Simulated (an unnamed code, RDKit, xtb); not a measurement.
**C3H9BN2: ranking a sample of isomers**

Which of a sample of isomers of C3H9BN2 is the most stable in the gas at 298.15 K, and what are its properties? The sample is small against all isomers, and the most stable one of this formula need not be in it.

The funnel: GFN2-xTB relaxations, single points with a density functional, relaxations at B3LYP-D3(BJ)/def2-SVP, harmonic vibrations (at GFN2-xTB), and a last energy at a higher level. All values are calculated.

### Step 1. Drawing up candidates

Isomers were taken from a list of plausible structures; this is a sample, not all of them. That gives 13 candidates.

```
label             SMILES     spin
 c177          C/C=N\BNC  singlet
 c258           NBNC1CC1  singlet
 c335      C[C@@H]1CNBN1  singlet
 c347          C=CCB(N)N  singlet
 c348        C=C(C)B(N)N  singlet
 c397           CN1BNCC1  singlet
 c415          C=CN(C)BN  singlet
 c526         NB(N)C1CC1  singlet
 c706           B1NCCCN1  singlet
 c723            C=CCNBN  singlet
 c765  N#CCC[BH2-][NH3+]  singlet
 c807    CC#[N+][BH2-]NC  singlet
 c812    CC#[N+][BH2-]CN  singlet
```

Candidates are built by distance geometry, with a force field where one applies, in up to four conformers (letters a to d).

### Step 2. First filter: tight binding

All 40 starts are relaxed the same way. One of them, c347b (taken from a list of plausible isomers, embedded by distance geometry and UFF), in full:

start.xyz reads:

```xyz
15
c347b
C     -2.723615     2.414330     1.360171
C     -3.072702     1.152771     1.295114
C     -2.190872     0.046627     1.788609
B     -1.075992    -0.360249     0.794547
N     -1.075132    -1.732470     0.086346
N      0.031923     0.639991     0.481241
H     -1.763330     2.686142     1.779332
H     -3.366758     3.223488     0.952692
H     -4.029073     0.903550     0.841901
H     -1.782777     0.294982     2.768211
H     -2.882385    -0.921642     1.954884
H     -1.106031    -1.562823    -0.935718
H     -0.195249    -2.175326     0.295792
H     -0.016276     0.850315    -0.574729
H      0.892862     0.220648     0.651762
```

Command:

```bash
$ xtb start.xyz --gfn 2 --opt
```

Standard output, cut to the lines that bear on the results:

```text
* xtb version 6.7.1
[...]
          :  # basis functions                  33          :
[...]
          :  # electrons                        34          :
[...]
          :  Hamiltonian                  GFN2-xTB          :
[...]
          :  net charge                          0          :
          :  unpaired electrons                  0          :
[...]
   *** convergence criteria satisfied after 11 iterations ***
[...]
   *** GEOMETRY OPTIMIZATION CONVERGED AFTER 35 ITERATIONS ***
[...]
   *** convergence criteria satisfied after 3 iterations ***
[...]
         ::                     SUMMARY                     ::
         :::::::::::::::::::::::::::::::::::::::::::::::::::::
         :: total energy             -18.097090551065 Eh    ::
         :: gradient norm              0.000571246629 Eh/a0 ::
         :: HOMO-LUMO gap              5.050201375796 eV    ::
         ::.................................................::
         :: SCC energy               -18.383709596537 Eh    ::
         :: -> isotropic ES            0.047348215318 Eh    ::
         :: -> anisotropic ES          0.008796632949 Eh    ::
         :: -> anisotropic XC          0.010488804350 Eh    ::
         :: -> dispersion             -0.008216880867 Eh    ::
         :: repulsion energy           0.286619045471 Eh    ::
         :: add. restraining           0.000000000000 Eh    ::
         :: total charge              -0.000000000000 e     ::
         :::::::::::::::::::::::::::::::::::::::::::::::::::::
[...]
        17        2.0000           -0.3630144              -9.8781 (HOMO)
        18                         -0.1774229              -4.8279 (LUMO)
[...]
     #   Z          covCN         q      C6AA      α(0)
     1   6 C        2.836    -0.109    30.741     9.086
     2   6 C        2.886    -0.023    28.583     8.765
     3   6 C        3.725    -0.145    23.410     6.909
     4   5 B        2.577     0.284    17.906     7.216
     5   7 N        2.562    -0.356    29.200     8.025
     6   7 N        2.562    -0.356    29.184     8.023
     7   1 H        0.926     0.022     2.697     2.568
     8   1 H        0.926     0.019     2.749     2.593
     9   1 H        0.925     0.018     2.764     2.600
    10   1 H        0.924     0.030     2.586     2.515
    11   1 H        0.924     0.024     2.674     2.557
    12   1 H        0.861     0.150     1.403     1.855
    13   1 H        0.860     0.144     1.442     1.881
    14   1 H        0.861     0.154     1.373     1.836
[...]
     #   Z sym  total        # sym  WBO       # sym  WBO       # sym  WBO
 ---------------------------------------------------------------------------
     1   6 C    3.987 --     2 C    1.950     8 H    0.978     7 H    0.977
     2   6 C    3.991 --     1 C    1.950     3 C    1.041     9 H    0.969
     3   6 C    3.975 --     2 C    1.041    10 H    0.966    11 H    0.965
                             4 B    0.924
     4   5 B    3.518 --     6 N    1.266     5 N    1.259     3 C    0.924
     5   7 N    3.278 --     4 B    1.259    12 H    0.965    13 H    0.963
     6   7 N    3.284 --     4 B    1.266    15 H    0.964    14 H    0.962
     7   1 H    0.999 --     1 C    0.977
     8   1 H    0.999 --     1 C    0.978
     9   1 H    1.000 --     2 C    0.969
    10   1 H    0.999 --     3 C    0.966
    11   1 H    0.999 --     3 C    0.965
    12   1 H    0.978 --     5 N    0.965
[...]
molecular dipole:
                 x           y           z       tot (Debye)
 q only:        0.527      -0.468      -0.302
   full:        0.560      -0.470      -0.364       2.076
molecular quadrupole (traceless):
[...]
          | TOTAL ENERGY              -18.097090551065 Eh   |
          | GRADIENT NORM               0.000571246629 Eh/α |
          | HOMO-LUMO GAP               5.050201375796 eV   |
           -------------------------------------------------
[...]
```

### Step 3. The minima found

40 of the 40 relaxations converged; 13 ended on a minimum already found. 27 distinct structures remain, the lowest 22 here:

```csv
label,start,SMILES after,spin,energy (kcal/mol),note
c706a,drawn,B1NCCCN1,singlet,0.0,
c335b,drawn,C[C@@H]1CNBN1,singlet,1.4,
c397b,drawn,CN1BNCC1,singlet,2.0,
c415b,drawn,C=CN(C)BN,singlet,21.6,
c258b,drawn,NBNC1CC1,singlet,22.7,
c258c,drawn,NBNC1CC1,singlet,23.8,
c415c,drawn,C=CN(C)BN,singlet,24.0,
c258d,drawn,NBNC1CC1,singlet,24.1,
c415d,drawn,C=CN(C)BN,singlet,24.2,
c258a,drawn,NBNC1CC1,singlet,24.3,
c177b,drawn,C/C=N\BNC,singlet,24.4,
c177a,drawn,C/C=N\BNC,singlet,24.5,
c526c,drawn,NB(N)C1CC1,singlet,29.1,
c526a,drawn,NB(N)C1CC1,singlet,30.1,
c723d,drawn,C=CCNBN,singlet,30.5,
c723a,drawn,C=CCNBN,singlet,31.5,
c723b,drawn,C=CCNBN,singlet,33.3,
c348a,drawn,C=C(C)B(N)N,singlet,33.6,
c347b,drawn,C=CCB(N)N,singlet,34.4,
c347a,drawn,C=CCB(N)N,singlet,34.7,
c807b,drawn,BNC.CC#N,singlet,49.5,fell apart
c807c,drawn,CC#[N+][BH2-]NC,singlet,56.6,
```

### Step 4. Second filter: single points

A choice of the minima (the low ones first, few conformers of a pattern, up to a cap) and the lowest that fell apart get a single point at r2SCAN-D4/def2-SVP on the tight-binding geometry, and one at HF/STO-3G for comparison. The lowest singlets are also tried as triplets at the same geometry (label ending in t). Within 30 kcal/mol but not screened, among others: c258d, c415d, c258a. The first, c706a:

input.yaml reads:

```yaml
basis:
  gaussian:
    orbitals: def2-SVP
crystal:
  periodic: [false, false, false]
  atoms:
    - symbol: C
      position_ang: [0.513908, -0.789968, -0.126643]
    - symbol: C
      position_ang: [-0.907131, -0.335115, 0.202880]
    - symbol: C
      position_ang: [-0.915842, 1.141605, 0.595573]
    - symbol: B
      position_ang: [1.159299, 0.568859, 1.873875]
    - symbol: N
      position_ang: [1.387050, -0.493903, 0.986692]
    - symbol: "N"
      position_ang: [0.017794, 1.360521, 1.677307]
    - symbol: H
      position_ang: [1.898816, 0.786339, 2.756405]
    - symbol: H
      position_ang: [2.210083, -1.069679, 1.037937]
    - symbol: H
      position_ang: [0.858817, -0.280596, -1.040781]
    - symbol: H
      position_ang: [0.513750, -1.868012, -0.328154]
    - symbol: H
      position_ang: [-1.272860, -0.921737, 1.047304]
    - symbol: H
      position_ang: [-1.562934, -0.500694, -0.652818]
    - symbol: H
      position_ang: [-0.650569, 1.755324, -0.280283]
    - symbol: H
      position_ang: [-1.927068, 1.429464, 0.907669]
    - symbol: H
      position_ang: [-0.181967, 2.164946, 2.246118]
hamiltonian:
  xc: {name: r2SCAN}
  dispersion: d4
scf:
  lower_state_search: off
```

Command:

```bash
$ dft run input.yaml --threads 2 --pin off --max-ram 4350MiB --events-out events.jsonl --progress --plain --runs-dir runs
```

Standard output, cut to the lines that bear on the results:

```text
Warning: RAYON_NUM_THREADS=2 ignored (pool sized by the plan → 2); use --threads N
Functional definition: r2SCAN
  name "r2SCAN"
[...]
1494 factors; their error is unknown
[...]
mean field -6906.92827520 eV, -253.8249324296 hartree, gradient 4.4e-6 eV, S^2 0.000000; 0 other end points of the search recorded, 0 dependent functions left out
reference -6906.92828631 eV, -253.8249328377 hartree; 23, 23 occupied and 106, 106 virtual orbitals, 1494 factors
Total energy: -6907.01167941 eV, -253.8279974775 hartree
Checks for a lower state left out: stability, starts, cluster_reference, orbital_swaps, neighbouring_geometries, increment
```

Wall time 2.1 s (2 threads of Intel Xeon at 2.70GHz, shared host).

Relative energies in kcal/mol, each column from its lowest structure that stays in one piece:

| label | SMILES | spin | GFN2-xTB | HF/STO-3G | r2SCAN-D4/def2-SVP |
| --- | --- | --- | --- | --- | --- |
| c706a | B1NCCCN1 | singlet | 0.0 | 0.0 | 0.0 |
| c335b | C[C@@H]1CNBN1 | singlet | 1.4 | 4.2 | 5.5 |
| c526c | NB(N)C1CC1 | singlet | 29.1 | 35.2 | 7.0 |
| c397b | CN1BNCC1 | singlet | 2.0 | 6.2 | 12.3 |
| c415b | C=CN(C)BN | singlet | 21.6 | 48.1 | 16.2 |
| c258c | NBNC1CC1 | singlet | 23.8 | 43.9 | 19.9 |
| c415c | C=CN(C)BN | singlet | 24.0 | 50.7 | 21.0 |
| c258b | NBNC1CC1 | singlet | 22.7 | 43.9 | 22.8 |
| c177b | C/C=N\BNC | singlet | 24.4 | 48.1 | 24.3 |
| c177a | C/C=N\BNC | singlet | 24.5 | 48.1 | 24.9 |
| c807b | BNC.CC#N | singlet | 49.5 | 72.4 | 52.9 |
| c706at | B1NCCCN1 | triplet | – | – | 128.3 |
| c335bt | C[C@@H]1CNBN1 | triplet | – | – | 130.3 |
| c526ct | NB(N)C1CC1 | triplet | – | – | 153.1 |

Measured from c706a, GFN2-xTB misplaces c526c by 22 kcal/mol against r2SCAN-D4/def2-SVP, so minima dropped on its energies alone could hide the lowest isomer.

### Step 5. Refinement at B3LYP-D3(BJ)/def2-SVP

6 candidates are relaxed at B3LYP-D3(BJ)/def2-SVP (chosen among the lowest in one piece). The first, c706a:

input.yaml reads:

```yaml
crystal:
  periodic: [false, false, false]
  atoms:
    - {symbol: C, position_ang: [0.513908, -0.789968, -0.126643]}
    - {symbol: C, position_ang: [-0.907131, -0.335115, 0.202880]}
    - {symbol: C, position_ang: [-0.915842, 1.141605, 0.595573]}
    - {symbol: B, position_ang: [1.159299, 0.568859, 1.873875]}
    - {symbol: "N", position_ang: [1.387050, -0.493903, 0.986692]}
    - {symbol: "N", position_ang: [0.017794, 1.360521, 1.677307]}
    - {symbol: H, position_ang: [1.898816, 0.786339, 2.756405]}
    - {symbol: H, position_ang: [2.210083, -1.069679, 1.037937]}
    - {symbol: H, position_ang: [0.858817, -0.280596, -1.040781]}
    - {symbol: H, position_ang: [0.513750, -1.868012, -0.328154]}
    - {symbol: H, position_ang: [-1.272860, -0.921737, 1.047304]}
    - {symbol: H, position_ang: [-1.562934, -0.500694, -0.652818]}
    - {symbol: H, position_ang: [-0.650569, 1.755324, -0.280283]}
    - {symbol: H, position_ang: [-1.927068, 1.429464, 0.907669]}
    - {symbol: H, position_ang: [-0.181967, 2.164946, 2.246118]}
basis:
  gaussian: {orbitals: def2-SVP}
hamiltonian: {xc: {name: B3LYP}, dispersion: d3bj}
scf: {lower_state_search: off}
relax: {f_tol: 0.006}
```

Command:

```bash
$ dft run input.yaml --threads 2 --pin off --max-ram 4350MiB --events-out events.jsonl --progress --plain --runs-dir runs
```

Standard output, cut to the lines that bear on the results:

```text
Warning: RAYON_NUM_THREADS=2 ignored (pool sized by the plan → 2); use --threads N
[...]
Functional definition: B3LYP
  name "B3LYP"
[...]
1488 factors; integrals over basis functions are off by at most 3.1e-4 eV
[...]
mean field -6911.34423917 eV, -253.9872161121 hartree, gradient 5.9e-6 eV, S^2 0.000000; 0 other end points of the search recorded, 0 dependent functions left out
[...]
reference -6911.34448935 eV, -253.9872253062 hartree; 23, 23 occupied and 106, 106 virtual orbitals, 1488 factors
relax step   1: F+E_penalty+E_count = -6911.91564190 eV  Δ(F+E_penalty+E_count) = +0.000e0 eV  max|allowed force component| = 6.889e-1 eV/Å  Δτ_max = 0.0000 Å  (15 SCF iters, accepted)
[...]
relax step   6: F+E_penalty+E_count = -6911.96831002 eV  Δ(F+E_penalty+E_count) = -9.282e-5 eV  max|allowed force component| = 7.930e-3 eV/Å  Δτ_max = 0.0051 Å  (13 SCF iters, accepted)
[...]
Atom 6 at     1.941862     0.812231     2.771837 Å, force    -0.000273     0.000267    -0.001086 eV/Å
Atom 7 at     2.238763    -1.066822     1.061269 Å, force    -0.000170    -0.000698    -0.000892 eV/Å
Atom 8 at     0.866756    -0.335093    -1.065110 Å, force    -0.000923    -0.000122     0.000325 eV/Å
Atom 9 at     0.498515    -1.895170    -0.313557 Å, force     0.000094     0.001086     0.000462 eV/Å
Atom 10 at    -1.315526    -0.937207     1.004675 Å, force    -0.001578    -0.001316     0.000483 eV/Å
Atom 11 at    -1.548059    -0.473005    -0.696341 Å, force     0.001311     0.000838     0.000599 eV/Å
Atom 12 at    -0.700621     1.782763    -0.272991 Å, force    -0.000336    -0.000611    -0.000013 eV/Å
Atom 13 at    -1.951380     1.415531     0.924960 Å, force     0.001242    -0.000281    -0.000310 eV/Å
Atom 14 at    -0.162866     2.179099     2.275158 Å, force    -0.001118     0.000302    -0.000703 eV/Å
Dipole moment:    -0.159457    -0.044287    -0.197051 e Å
Checks for a lower state left out: stability, starts, cluster_reference, orbital_swaps, neighbouring_geometries, increment
```

It took 23 s on 2 threads of Intel Xeon at 2.70GHz, shared host.

Energy change by step (eV): 0.0000, -0.0466, -0.0519, -0.0524, -0.0526, -0.0527, -0.0527.

After the run. Bond lengths: C1–C2 1.531 Å, C2–C3 1.531 Å, C1–N5 1.453 Å, B4–N5 1.416 Å, C3–N6 1.453 Å, B4–N6 1.416 Å, B4–H7 1.209 Å, N5–H8 1.011 Å, C1–H9 1.110 Å, C1–H10 1.104 Å, C2–H11 1.103 Å, C2–H12 1.102 Å, C3–H13 1.110 Å, C3–H14 1.104 Å, N6–H15 1.011 Å. Some angles: C1–C2–C3 112.0°, C2–C1–N5 110.2°, C2–C3–N6 110.2°, C1–N5–B4 122.5°, N5–B4–N6 118.9°, C3–N6–B4 122.5°, C1–C2–H11 108.8°, C1–C2–H12 109.9°, C3–C2–H11 108.8°, C3–C2–H12 109.9°.

### Step 6. The relaxed candidates

```
label     spin  r2SCAN-D4/def2-SVP (kcal/mol)  B3LYP-D3(BJ)/def2-SVP, relaxed (kcal/mol)  time
c706a  singlet                            0.0                                        0.0  23 s
c335b  singlet                            5.5                                        5.3  43 s
c526c  singlet                            7.0                                        9.8  19 s
c397b  singlet                           12.3                                       11.4  46 s
c415b  singlet                           16.2                                       14.2  34 s
c258c  singlet                           19.9                                       21.1  29 s
```

c706a: Bond lengths: C1–C2 1.531 Å, C2–C3 1.531 Å, C1–N5 1.453 Å, B4–N5 1.416 Å, C3–N6 1.453 Å, B4–N6 1.416 Å, B4–H7 1.209 Å, N5–H8 1.011 Å, C1–H9 1.110 Å, C1–H10 1.104 Å, C2–H11 1.103 Å, C2–H12 1.102 Å, C3–H13 1.110 Å, C3–H14 1.104 Å, N6–H15 1.011 Å. Some angles: C1–C2–C3 112.0°, C2–C1–N5 110.2°, C2–C3–N6 110.2°, C1–N5–B4 122.5°, N5–B4–N6 118.9°, C3–N6–B4 122.5°, C1–C2–H11 108.8°, C1–C2–H12 109.9°, C3–C2–H11 108.8°, C3–C2–H12 109.9°.

c335b: Bond lengths: C1–C2 1.531 Å, C2–C3 1.555 Å, C3–N5 1.458 Å, B4–N5 1.418 Å, C2–N6 1.465 Å, B4–N6 1.419 Å, C1–H7 1.102 Å, C1–H8 1.102 Å, C1–H9 1.102 Å, C2–H10 1.105 Å, C3–H11 1.104 Å, C3–H12 1.108 Å, N5–H13 1.010 Å, B4–H14 1.203 Å, N6–H15 1.011 Å. Some angles: C1–C2–C3 112.5°, C1–C2–N6 112.1°, C3–C2–N6 102.8°, C2–C3–N5 104.0°, C3–N5–B4 110.3°, N5–B4–N6 107.7°, C2–N6–B4 110.7°, C1–C2–H10 108.6°, C3–C2–H10 109.7°, N6–C2–H10 111.0°.

c526c: Bond lengths: C1–C2 1.520 Å, C1–C3 1.520 Å, C2–C3 1.497 Å, C1–B4 1.577 Å, B4–N5 1.422 Å, B4–N6 1.420 Å, N5–H7 1.012 Å, N5–H8 1.011 Å, N6–H9 1.012 Å, N6–H10 1.011 Å, C1–H11 1.097 Å, C2–H12 1.095 Å, C2–H13 1.094 Å, C3–H14 1.094 Å, C3–H15 1.095 Å. Some angles: C1–C2–C3 60.5°, C2–C1–C3 59.0°, C2–C1–B4 120.7°, C3–C1–B4 120.6°, C1–C3–C2 60.5°, C1–B4–N5 120.2°, C1–B4–N6 119.0°, N5–B4–N6 120.9°, C1–C2–H12 117.7°, C1–C2–H13 118.3°.

c397b: Bond lengths: C2–C3 1.547 Å, C1–N5 1.436 Å, C3–N5 1.459 Å, B4–N5 1.420 Å, C2–N6 1.460 Å, B4–N6 1.419 Å, C1–H7 1.110 Å, C1–H8 1.100 Å, C1–H9 1.107 Å, B4–H10 1.204 Å, N6–H11 1.010 Å, C2–H12 1.104 Å, C2–H13 1.108 Å, C3–H14 1.111 Å, C3–H15 1.105 Å. Some angles: C2–C3–N5 104.5°, C3–C2–N6 103.5°, C1–N5–C3 118.7°, C1–N5–B4 129.7°, C3–N5–B4 109.5°, N5–B4–N6 108.4°, C2–N6–B4 110.1°, C2–C3–H14 111.1°, C2–C3–H15 112.0°, N5–C3–H14 110.5°.

### Step 7. Are they minima? Harmonic frequencies

The lowest few in one piece go on as finalists (c415b, c258c drop out). In this search the thermal terms come from GFN2-xTB at its own nearest minimum. The first, c706a:

start.xyz reads:

```xyz
15
c706a
C      0.517263    -0.807657    -0.123832
C     -0.903124    -0.325245     0.184541
C     -0.928809     1.146524     0.607111
B      1.170421     0.578219     1.871307
N      1.403686    -0.502361     0.985911
N      0.014265     1.375547     1.688144
H      1.941862     0.812231     2.771837
H      2.238763    -1.066822     1.061269
H      0.866756    -0.335093    -1.065110
H      0.498515    -1.895170    -0.313557
H     -1.315526    -0.937207     1.004675
H     -1.548059    -0.473005    -0.696341
H     -0.700621     1.782763    -0.272991
H     -1.951380     1.415531     0.924960
H     -0.162866     2.179099     2.275158
```

Command:

```bash
$ xtb start.xyz --gfn 2 --ohess tight
```

Standard output, cut to the lines that bear on the results:

```text
* xtb version 6.7.1
[...]
          :  # basis functions                  33          :
[...]
          :  # electrons                        34          :
[...]
          :  Hamiltonian                  GFN2-xTB          :
[...]
          :  net charge                          0          :
          :  unpaired electrons                  0          :
[...]
   *** convergence criteria satisfied after 10 iterations ***
[...]
   *** GEOMETRY OPTIMIZATION CONVERGED AFTER 7 ITERATIONS ***
[...]
   *** convergence criteria satisfied after 3 iterations ***
[...]
         ::                     SUMMARY                     ::
         :::::::::::::::::::::::::::::::::::::::::::::::::::::
         :: total energy             -18.151941521058 Eh    ::
         :: gradient norm              0.000139559122 Eh/a0 ::
         :: HOMO-LUMO gap              6.058977467124 eV    ::
         ::.................................................::
         :: SCC energy               -18.389273168041 Eh    ::
         :: -> isotropic ES            0.038733103003 Eh    ::
         :: -> anisotropic ES          0.009737184960 Eh    ::
         :: -> anisotropic XC          0.010208015135 Eh    ::
         :: -> dispersion             -0.009117579583 Eh    ::
         :: repulsion energy           0.237331646982 Eh    ::
         :: add. restraining           0.000000000000 Eh    ::
         :: total charge               0.000000000000 e     ::
         :::::::::::::::::::::::::::::::::::::::::::::::::::::
[...]
        17        2.0000           -0.3403580              -9.2616 (HOMO)
        18                         -0.1176948              -3.2026 (LUMO)
[...]
molecular dipole:
                 x           y           z       tot (Debye)
 q only:       -0.253      -0.089      -0.262
   full:       -0.308      -0.087      -0.377       1.256
molecular quadrupole (traceless):
[...]
          | TOTAL ENERGY              -18.151941521058 Eh   |
          | TOTAL ENTHALPY            -18.016275745192 Eh   |
          | TOTAL FREE ENERGY         -18.052122983757 Eh   |
          | GRADIENT NORM               0.000139547653 Eh/α |
[...]
```

### Step 8. Zero-point energy and free-energy terms

As xtb prints them, at 298.15 K, with its own treatment of low modes:

```csv
label,SMILES,spin,lowest mode (cm⁻¹),zero-point (kcal/mol),G − E (kcal/mol)
c706a,B1NCCCN1,singlet,158,80.8,62.6
c335b,C[C@@H]1CNBN1,singlet,67,80.0,61.4
c526c,NB(N)C1CC1,singlet,58,79.7,60.5
c397b,CN1BNCC1,singlet,103,79.7,60.8
```

[end of part 1 of 2]
